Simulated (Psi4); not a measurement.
# CH3Cl2Pb− (SMILES [CH3][Pb-]([Cl])[Cl]): SVWN5/def2-SVP (core potential)

Aim: the energy change on altering one bond length of CH3Cl2Pb− at SVWN5/def2-SVP (core potential), from 2 runs. 

The calculation is run with Psi4 1.11.

2 further runs of the same task are left out: 2 set aside as unsound or not needed.

### 1 Starting point

The species is CH3Cl2Pb− (7 atoms), meant as a singlet with charge -1. As SMILES, `[CH3][Pb-]([Cl])[Cl]`. Geometry: a GFN2-xTB relaxation, a rough one for these elements and not checked as a minimum.

Bond lengths: C1–Pb2 2.401 Å, Pb2–Cl3 2.608 Å, Pb2–Cl4 2.609 Å, C1–H5 1.091 Å, C1–H6 1.085 Å, C1–H7 1.085 Å. Angles: C1–Pb2–Cl3 96.4°, C1–Pb2–Cl4 96.3°, Cl3–Pb2–Cl4 107.3°, Pb2–C1–H5 109.8°, Pb2–C1–H6 112.2°, Pb2–C1–H7 112.6°, H5–C1–H6 107.4°, H5–C1–H7 107.3°, H6–C1–H7 107.3°.

### 2 Energy and gradient at SVWN5/def2-SVP (core potential)

ch3cl2pb.in

```
memory 1.6 GB

molecule system {
  -1 1
  C     -1.033460    -0.001700    -0.010310
  Pb     1.161720     0.001720    -0.982990
  Cl     2.046150    -2.096670     0.289000
  Cl     2.035410     2.105320     0.288230
  H     -1.782520    -0.144760    -0.789970
  H     -1.261030     0.933400     0.491200
  H     -1.166290    -0.797300     0.714840
  units angstrom
  symmetry c1
}

set {
  basis                def2-SVP
  puream               true
  e_convergence        1e-09
  d_convergence        1e-08
  scf_type             pk
  dft_radial_points    99
  dft_spherical_points 590
}

E, wfn = gradient("scf", dft_functional={"name": "SVWN5", "x_functionals": {"LDA_X": {}}, "c_functionals": {"LDA_C_VWN": {}}}, return_wfn=True)
```

The run is started by

```console
$ psi4 ch3cl2pb.in ch3cl2pb.out -n 1
```

ch3cl2pb.out:

```text
[...]
    !!!  WARNING: ECP capability is in beta. Please check occupations closely.  !!!
[...]
  Running in c1 symmetry.
[...]
  Nuclear repulsion =  280.760176860562240
[...]
  Multiplicity = 1
[...]
  Nalpha       = 33
  Nbeta        = 33
[...]
    Number of basis functions: 91
[...]
   @RKS iter   1: -1148.89767237366755   -1.18287e+00   1.05086e-02 ADIIS/DIIS
[...]
   @RKS iter  13: -1149.41195162570966   -1.47793e-11   4.31018e-09 DIIS
[...]
    Orbital Energies [Eh]
    ---------------------
    Doubly Occupied:
       1A   -100.038778     2A   -100.038596     3A     -9.602916
       4A     -8.899966     5A     -8.899783     6A     -6.762771
       7A     -6.762595     8A     -6.758013     9A     -6.757834
      10A     -6.757396    11A     -6.757207    12A     -5.115531
      13A     -2.990105    14A     -2.989352    15A     -2.983664
      16A     -0.591890    17A     -0.586066    18A     -0.582814
      19A     -0.579708    20A     -0.579121    21A     -0.500065
      22A     -0.489681    23A     -0.431981    24A     -0.273808
      25A     -0.184582    26A     -0.181231    27A     -0.107546
      28A     -0.091033    29A     -0.077480    30A     -0.063559
      31A     -0.062878    32A     -0.061513    33A     -0.021510
[...]
  @RKS Final Energy: -1149.41195162570966
   => Energetics <=
    Nuclear Repulsion Energy =            280.7601768605622397
    One-Electron Energy =               -2233.6917427994799255
    Two-Electron Energy =                 879.2008620017596741
    DFT Exchange-Correlation Energy =     -75.6812476885515082
    Empirical Dispersion Energy =           0.0000000000000000
    VV10 Nonlocal Energy =                  0.0000000000000000
    Total Energy =                      -1149.4119516257096620
[...]
 Multipole Moments:
 ------------------------------------------------------------------------------------
     Multipole            Electronic (a.u.)      Nuclear  (a.u.)        Total (a.u.)
 ------------------------------------------------------------------------------------
 L = 1.  Multiply by 2.5417464519 to convert [e a0] to [Debye]
 Dipole X            :         -6.1743080            5.5674189           -0.6068891
 Dipole Y            :         -0.0536999            0.0491352           -0.0045646
 Dipole Z            :        -56.9971386           55.4820961           -1.5150425
 Magnitude           :                                                    1.6320812
[...]
  -Total Gradient:
     Atom            X                  Y                   Z
    ------   -----------------  -----------------  -----------------
       1       -0.015696599661    -0.000076045130     0.008053988983
       2        0.007129328998    -0.000034297236    -0.003302983329
       3        0.001857065395    -0.003793227699    -0.000091935988
       4        0.001831556318     0.003799891039    -0.000024963276
       5        0.008287425401     0.002274894430     0.013450546049
       6       -0.000843525618    -0.017104652929    -0.006985317203
       7       -0.002624500984     0.014933673181    -0.011109302196
[...]
```

Wall time 23 s (1 thread of AMD EPYC 7R43 (Zen 3), shared host); peak memory 0.53 GiB.

### 3 The distorted shape

job.inp

```
memory 1600 mb

molecule mol {
  -1 1
  C
  Pb 1 R2
  Cl 2 R3 1 A3
  Cl 2 R4 1 A4 3 D4
  H 1 R5 2 A5 3 D5
  H 1 R6 5 A6 2 D6
  H 1 R7 6 A7 5 D7

  R2 = 2.401028
  R3 = 2.608336
  A3 = 96.39054
  R4 = 2.608537
  A4 = 96.31221
  D4 = -108.27755
  R5 = 1.090608
  A5 = 109.78694
  D5 = -117.95111
  R6 = 1.085225
  A6 = 107.41968
  D6 = 122.24752
  R7 = 1.9524
  A7 = 107.30157
  D7 = -115.11485
  symmetry c1
}

set globals {
  basis def2-SVP
  puream true
  e_convergence 1e-09
  d_convergence 1e-08
  scf_type pk
  dft_radial_points 99
  dft_spherical_points 590
}

result, w = gradient("scf", dft_functional={"name": "SVWN5", "x_functionals": {"LDA_X": {}}, "c_functionals": {"LDA_C_VWN": {}}}, return_wfn=True)
oeprop(w, "MAYER_INDICES", "LOWDIN_CHARGES", "WIBERG_LOWDIN_INDICES", title="SCF")
```

The run is started by

```console
$ psi4 -n 1 job.inp job.out
```

job.out, cut to the lines that bear on the results:

```text
[...]
    !!!  WARNING: ECP capability is in beta. Please check occupations closely.  !!!
[...]
  Running in c1 symmetry.
[...]
  Nuclear repulsion =  278.309088047730256
[...]
  Multiplicity = 1
[...]
  Nalpha       = 33
  Nbeta        = 33
[...]
    Number of basis functions: 91
[...]
   @RKS iter   1: -1148.56153632661540   -1.02479e+00   1.16948e-02 ADIIS/DIIS
[...]
   @RKS iter  14: -1149.29965292049155   -8.86757e-12   7.76455e-09 DIIS
[...]
  @RKS Final Energy: -1149.29965292049155
   => Energetics <=
    Nuclear Repulsion Energy =            278.3090880477302562
    One-Electron Energy =               -2228.3438060134740226
    Two-Electron Energy =                 876.2461627502655119
    DFT Exchange-Correlation Energy =     -75.5110977050131993
    Empirical Dispersion Energy =           0.0000000000000000
    VV10 Nonlocal Energy =                  0.0000000000000000
    Total Energy =                      -1149.2996529204915532
[...]
 Multipole Moments:
 ------------------------------------------------------------------------------------
     Multipole            Electronic (a.u.)      Nuclear  (a.u.)        Total (a.u.)
 ------------------------------------------------------------------------------------
 L = 1.  Multiply by 2.5417464519 to convert [e a0] to [Debye]
 Dipole X            :         44.2817956          -42.9724838            1.3093118
 Dipole Y            :         33.5580551          -32.2080142            1.3500409
 Dipole Z            :         18.3535092          -17.8748500            0.4786593
 Magnitude           :                                                    1.9406242
[...]
  -Total Gradient:
     Atom            X                  Y                   Z
    ------   -----------------  -----------------  -----------------
       1        0.001258102070     0.060392264548    -0.007041522048
       2        0.001407848630     0.006704201739     0.009701464174
       3        0.001503600463    -0.006421962518     0.000201400112
       4       -0.004008819687     0.002698305531     0.002014797897
       5       -0.017036553153     0.001551035553     0.009373469788
       6        0.019050146475    -0.001158712468     0.009586520486
       7       -0.002141214661    -0.063739201848    -0.023840331457
[...]
```

Wall time 24 s (1 thread of AMD EPYC 7R43 (Zen 3), shared host); peak memory 0.53 GiB.

### 4 Outcome

At SVWN5/def2-SVP (core potential):

| quantity | value |
| --- | --- |
| first shape: total energy | -1149.41195 Eh |
| first shape: HOMO energy | -0.59 eV |
| first shape: LUMO energy | 2.92 eV |
| first shape: HOMO–LUMO gap (to an unbound level, set by the basis) | 3.51 eV |
| first shape: largest force on an atom | 0.967 eV/Å |
| distorted shape: total energy | -1149.29965 Eh |
| distorted shape: HOMO energy | -0.87 eV |
| distorted shape: LUMO energy | 1.64 eV |
| distorted shape: HOMO–LUMO gap (to an unbound level, set by the basis) | 2.51 eV |
| distorted shape: largest force on an atom | 3.501 eV/Å |
| energy change with the C1–H7 bond stretched from 1.085 to 1.952 Å | 3.056 eV |

In words: With the C1–H7 bond stretched from 1.085 to 1.952 Å the energy rises by 3.06 eV (70 kcal/mol). The first shape isn't relaxed at this level, so the change isn't measured from a minimum. The largest force (first shape) is 0.97 eV/Å: the shape isn't a stationary point for this species at this level.
